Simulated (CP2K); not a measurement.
# BSiH4O2 (SMILES O[B]O[SiH3]) at GFN2-xTB, part 2 of 2

CP2K 2026.2.

### Step 3. The distorted shape, same level

Contents of qs.inp:

```
&GLOBAL
 PROJECT qs
 RUN_TYPE ENERGY_FORCE
 PRINT_LEVEL MEDIUM
&END GLOBAL

&FORCE_EVAL
 METHOD QUICKSTEP
 &DFT
  CHARGE 0
  MULTIPLICITY 2
  UKS T
  &QS
   METHOD XTB
   EPS_DEFAULT 1.0E-10
   &XTB
    GFN_TYPE TBLITE
    &TBLITE
     METHOD GFN2
    &END TBLITE
    CHECK_ATOMIC_CHARGES F
   &END XTB
  &END QS
  &POISSON
   PERIODIC NONE
   POISSON_SOLVER ANALYTIC
  &END POISSON
  &SCF
   SCF_GUESS ATOMIC
   EPS_SCF 1.0E-06
   MAX_SCF 150
   ADDED_MOS 8
   &DIAGONALIZATION
    ALGORITHM STANDARD
   &END DIAGONALIZATION
   &MIXING
    METHOD DIRECT_P_MIXING
    ALPHA 0.4
   &END MIXING
   &SMEAR ON
    METHOD FERMI_DIRAC
    ELECTRONIC_TEMPERATURE [K] 300
   &END SMEAR
  &END SCF
  &PRINT
   &MOMENTS
    PERIODIC F
    REFERENCE COM
    MAX_MOMENT 1
   &END MOMENTS
   &MO ON
    ENERGIES T
    OCCUPATION_NUMBERS T
    NDIGITS 6
    &EACH
     QS_SCF 0
    &END EACH
    ADD_LAST NUMERIC
   &END MO
   &HIRSHFELD OFF
   &END HIRSHFELD
  &END PRINT
 &END DFT
 &SUBSYS
  &CELL
   ABC [angstrom] 20.4 19.7 19.8
   PERIODIC NONE
  &END CELL
  &COORD
   UNIT bohr
   O      2.0658826     1.9328705    -2.0753161
   B      2.3962256     0.3015455    -0.1110025
   O      0.4190808    -0.7278828     1.0111358
   Si    -2.5431972    -1.3715613     1.4664653
   H      4.0160838     2.8837221    -3.1821476
   H     -2.9942181    -0.5577130     4.0682213
   H     -4.2283983    -0.0730927    -0.3014113
   H     -2.6709049    -4.1136295     1.1328530
  &END COORD
  &TOPOLOGY
   &CENTER_COORDINATES
   &END CENTER_COORDINATES
  &END TOPOLOGY
 &END SUBSYS
 &PRINT
  &FORCES ON
  &END FORCES
 &END PRINT
&END FORCE_EVAL
```

Started as:

```console
$ OMP_NUM_THREADS=1 cp2k.psmp -i qs.inp -o qs.out
```

The program printed:

```text
CP2K| version string:                                       CP2K version 2026.2
 CP2K| Input file name                                                    qs.inp

 GLOBAL| Basis set file name                                           BASIS_SET
 GLOBAL| Potential file name                                           POTENTIAL
 GLOBAL| Coordinate file name                                      __STD_INPUT__
 GLOBAL| Method name                                                        CP2K
 GLOBAL| Project name                                                         qs
 GLOBAL| Run type                                                   ENERGY_FORCE
 GLOBAL| FFT library                                                       FFTW3
 GLOBAL| Diagonalization library                                       ScaLAPACK
 GLOBAL| Global print level                                               MEDIUM
 GLOBAL| Total number of message passing processes                             1
 GLOBAL| Number of threads for this process                                    1
 GLOBAL| CPU model name                                                  UNKNOWN

 CELL| Volume [angstrom^3]:                                          7957.224000
 CELL| Vector a [angstrom]:      20.400     0.000     0.000   |a| =    20.400000
 CELL| Vector b [angstrom]:       0.000    19.700     0.000   |b| =    19.700000
 CELL| Vector c [angstrom]:       0.000     0.000    19.800   |c| =    19.800000
 CELL| Angle (b,c), alpha [degree]:                                    90.000000
 CELL| Angle (a,c), beta  [degree]:                                    90.000000
 CELL| Angle (a,b), gamma [degree]:                                    90.000000
 CELL| Numerically orthorhombic:                                             YES
 CELL| Periodicity                                                          NONE

 GENERATE|  Preliminary Number of Bonds generated:                             0
 GENERATE|  Achieved consistency in connectivity generation.

                  #####   #####        #     #   #     #       #
                 #     # #     #      #    ##### #     #   # #####  ####
                 #     # #           #       #   ###   #       #   #    #
                 #     #  #####     #        #   #  #  #   #   #   ######
                 #   # #       #   #         #   #   # #   #   #   #
                 #    #  #     #  #          #   #  #  # # #   #    #   #
                  #### #  #####  #           #   ###   ##  #   #     ###

                                   GFN2-xTB
                                 Version 0.0

 xTB| Parameter file                                             xTB1_parameters
 xTB| Basis expansion STO-NG                                                   6
 xTB| Basis expansion STO-NG for Hydrogen                                      4
 xTB| Repulsive pair potential accuracy                               0.1000E-09
 xTB| Repulsive enhancement factor                                      0.000000
 xTB| Halogen interaction potential                                            T
 xTB| Halogen interaction potential cutoff radius                         20.000
 xTB| Nonbonded interactions                                                   F
 xTB| vdW potential type:                                              DFTD3(BJ)
 xTB| D3 Dispersion: Parameter                                         dftd3.dat
 xTB| Huckel constants ks kp kd                        1.850     2.250     2.000
 xTB| Huckel constants ksp k2sh                                  2.080     2.850
 xTB| Mataga-Nishimoto exponent                                            2.000
 xTB| Repulsion potential exponent                                         1.500
 xTB| Coordination number scaling kcn(s) kcn(p) kc     0.006    -0.003    -0.005
 xTB| Electronegativity scaling                                           -0.007
 xTB| Halogen potential scaling kxr kx2                          1.300     0.440
 xTB| SCC mixer:                                                       AUTO
 xTB| tblite accuracy:                                                 1.000E+00
 xTB| tblite SCC mixer damping:                                            0.400
 xTB| tblite SCC mixer iterations:                                           250
 xTB| tblite SCC mixer memory:                                               250
 xTB| tblite SCC mixer solver:                                         GVD
 xTB| tblite SCC mixer omega0:                                         1.000E-02
 xTB| tblite SCC mixer min weight:                                     1.000E+00
 xTB| tblite SCC mixer max weight:                                     1.000E+05
 xTB| tblite SCC mixer weight factor:                                  1.000E-02

 ATOMIC KIND INFORMATION

  1. Atomic kind: O                                     Number of atoms:       2

     Orbital Basis Set                                                 O _STO-4G

       Number of orbital shell sets:                                           2
       Number of orbital shells:                                               2
       Number of primitive Cartesian functions:                                8
       Number of Cartesian basis functions:                                    4
       Number of spherical basis functions:                                    4
       Norm type:                                                              3

     AE Potential information for                                         Oxygen
       Gaussian exponent of the core charge distribution:               3.753049
       Electronic configuration (s p d ...):                       2   4   0   0

[... 122 lines left out ...]
 SCF WAVEFUNCTION OPTIMIZATION

  Step     Update method      Time    Convergence         Total energy    Change
  ------------------------------------------------------------------------------
     1 TBLite/Diag 0.40E+00    0.0     0.52965987       -11.0924950367 -1.11E+01
     2 TBLite/Diag 0.40E+00    0.0     0.64462091       -12.3902445757 -1.30E+00
     3 TBLite/Diag 0.40E+00    0.0     0.93784984       -13.1035374509 -7.13E-01
     4 TBLite/Diag 0.40E+00    0.0     0.05389518       -13.1419722918 -3.84E-02
     5 TBLite/Diag 0.40E+00    0.0     0.01961095       -13.1471147652 -5.14E-03
     6 TBLite/Diag 0.40E+00    0.0     0.02197699       -13.1518007864 -4.69E-03
     7 TBLite/Diag 0.40E+00    0.0     0.01202621       -13.1523587082 -5.58E-04
     8 TBLite/Diag 0.40E+00    0.0     0.00572761       -13.1523218251  3.69E-05
     9 TBLite/Diag 0.40E+00    0.0     0.00234247       -13.1523813246 -5.95E-05
    10 TBLite/Diag 0.40E+00    0.0     0.00304484       -13.1524130758 -3.18E-05
    11 TBLite/Diag 0.40E+00    0.0     0.00041265       -13.1524134900 -4.14E-07
    12 TBLite/Diag 0.40E+00    0.0     0.00004835       -13.1524134954 -5.36E-09
    13 TBLite/Diag 0.40E+00    0.0     0.00002662       -13.1524134951  2.05E-10
    14 TBLite/Diag 0.40E+00    0.0     0.00003732       -13.1524134976 -2.48E-09
    15 TBLite/Diag 0.40E+00    0.0     0.00000873       -13.1524134977 -6.59E-11
    16 TBLite/Diag 0.40E+00    0.0     0.00000082       -13.1524134977 -1.50E-12

  *** SCF run converged in    16 steps ***

  Core Hamiltonian energy:                                    -13.28809688029112
  Repulsive potential energy:                                   0.07383882855386
  Electrostatic energy:                                         0.07440537359693
  Self-consistent dispersion energy:                           -0.00394423363506
  Non-self consistent dispersion energy:                       -0.00000036559623
  Correction for halogen bonding:                               0.00000000000000
  Electronic entropic energy:                                  -0.00000000707973
  Fermi energy:                                                -0.26684753553556

  Total energy:                                               -13.15241349768964
  Total energy (extrapolated to T->0):                        -13.15241349414978

 MULLIKEN POPULATION ANALYSIS

 # Atom  Element  Kind  Atomic population (alpha,beta)   Net charge  Spin moment
      1   O          1           3.217739     3.215858    -0.433597     0.001881
      3   O          1           3.190533     3.201318    -0.391850    -0.010785
      2   B          2           1.767714     0.880748     0.351538     0.886966
[... 4 lines of this table left out ...]
      8   H          4           0.545772     0.550134    -0.095906    -0.004362
 # Total charge and spin        12.000000    11.000000    -0.000000

 TB_DIPOLE| Dipole type                                             non-periodic
 TB_DIPOLE| Ref. Point [Bohr]      19.22537809      18.99042588      18.59478928
 TB_DIPOLE| Moment [a.u.]           0.47343749       0.06531047      -0.09076476
 TB_DIPOLE| Moment [Debye]          1.20335796       0.16600265      -0.23070098
 TB_DIPOLE| Derivative [a.u.]       0.00000000       0.00000000       0.00000000

 MO| ALPHA EIGENVALUES AND OCCUPATION NUMBERS
 MO|
 MO|  Index      Eigenvalue [a.u.]        Eigenvalue [eV]             Occupation
 MO|      1              -0.745253             -20.279364               1.000000
 MO|      2              -0.667593             -18.166124               1.000000
 MO|      3              -0.646739             -17.598669               1.000000
[... 21 lines of this table left out ...]
 MO|     25               0.863872              23.507164               0.000000
 MO| Sum:                                                              12.000000
 MO| E(Fermi):           -0.266848 a.u.         -7.261291 eV

 MO| BETA EIGENVALUES AND OCCUPATION NUMBERS
 MO|
 MO|  Index      Eigenvalue [a.u.]        Eigenvalue [eV]             Occupation
 MO|      1              -0.743834             -20.240748               1.000000
 MO|      2              -0.662391             -18.024587               1.000000
 MO|      3              -0.639605             -17.404548               1.000000
[... 15 lines of this table left out ...]
 MO|     19               0.027054               0.736165               0.000000
 MO| Sum:                                                              11.000000
 MO| E(Fermi):           -0.266848 a.u.         -7.261291 eV

 ENERGY| Total FORCE_EVAL ( QS ) energy [hartree]            -13.152413497689642

 FORCES| Atomic forces [hartree/bohr]
 FORCES|   Atom     x               y               z               |f|
 FORCES|      1  6.82506473E-02  2.84951423E-02 -3.38018624E-02   8.13184474E-02
 FORCES|      2  4.92311221E-03  8.98478511E-03 -1.04884150E-02   1.46618637E-02
 FORCES|      3 -4.30642461E-03 -1.23986649E-03  1.11699493E-03   4.61846722E-03
[... 5 lines of this table left out ...]
 FORCES| Sum    -1.08474427E-16  2.15485182E-18 -9.60535362E-17
 FORCES| Total atomic force                                       1.44905578E-16

 MEMORY| Estimated peak process memory [MiB]                                 140

 -------------------------------------------------------------------------------
 ----                             MULTIGRID INFO                            ----
 -------------------------------------------------------------------------------
 total grid count     :           930              cutoff [a.u.]            1.00

 -------------------------------------------------------------------------------
 -                                                                             -
 -                                T I M I N G                                  -
 -                                                                             -
 -------------------------------------------------------------------------------
 SUBROUTINE                       CALLS  ASD         SELF TIME        TOTAL TIME
                                MAXIMUM       AVERAGE  MAXIMUM  AVERAGE  MAXIMUM
 CP2K                                 1  1.0    0.003    0.003    0.068    0.068
 qs_forces                            1  2.0    0.000    0.000    0.060    0.060
 qs_energies                          1  3.0    0.000    0.000    0.057    0.057
 scf_env_do_scf                       1  4.0    0.000    0.000    0.051    0.051
 scf_env_do_scf_inner_loop           16  5.0    0.005    0.005    0.051    0.051
 qs_scf_new_mos                      16  6.0    0.000    0.000    0.037    0.037
 cp_dbcsr_plus_fm_fm_t               36  7.9    0.000    0.000    0.023    0.023
 calculate_dm_sparse                 34  7.0    0.000    0.000    0.022    0.022
 dbcsr_multiply_generic              36  8.9    0.001    0.001    0.018    0.018
 make_m2s                            72  9.9    0.001    0.001    0.008    0.008
 copy_dbcsr_to_fm                    64  7.4    0.000    0.000    0.008    0.008
 rebuild_ks_matrix                   17  6.8    0.000    0.000    0.007    0.007
 build_tblite_ks_matrix              17  7.8    0.006    0.006    0.007    0.007
 qs_ks_update_qs_env                 16  6.0    0.000    0.000    0.007    0.007
 qs_diis_b_step                      15  7.0    0.000    0.000    0.007    0.007
 -------------------------------------------------------------------------------

 -------------------------------------------------------------------------------
```

Wall time 0.32 s (1 thread of Arm Neoverse V1, shared host).

### Step 4. Outcome

This closing draws on all 2 parts.

At GFN2-xTB:

| quantity | value |
| --- | --- |
| first shape: total energy | -13.19633 Eh |
| first shape: dipole moment (from atomic charges alone) | 1.06 D |
| first shape: HOMO energy (highest over α and β) | -7.68 eV |
| first shape: LUMO energy (lowest over α and β) | -6.85 eV |
| first shape: largest force on an atom | 0.245 eV/Å |
| distorted shape: total energy | -13.15241 Eh |
| distorted shape: dipole moment (from atomic charges alone) | 1.24 D |
| distorted shape: HOMO energy (highest over α and β) | -7.66 eV |
| distorted shape: LUMO energy (lowest over α and β) | -6.87 eV |
| distorted shape: largest force on an atom | 4.683 eV/Å |
| energy change with the O1–H5 bond stretched from 0.955 to 1.289 Å | 1.195 eV |

**Reading.** With the O1–H5 bond stretched from 0.955 to 1.289 Å the energy rises by 1.20 eV (115 kJ/mol). The first shape isn't relaxed at this level, so the change isn't measured from a minimum. The dipole (first shape) comes from point charges on the atoms alone, without atomic dipoles, so it is partial. The dipole (distorted shape) comes from point charges on the atoms alone, without atomic dipoles, so it is partial.
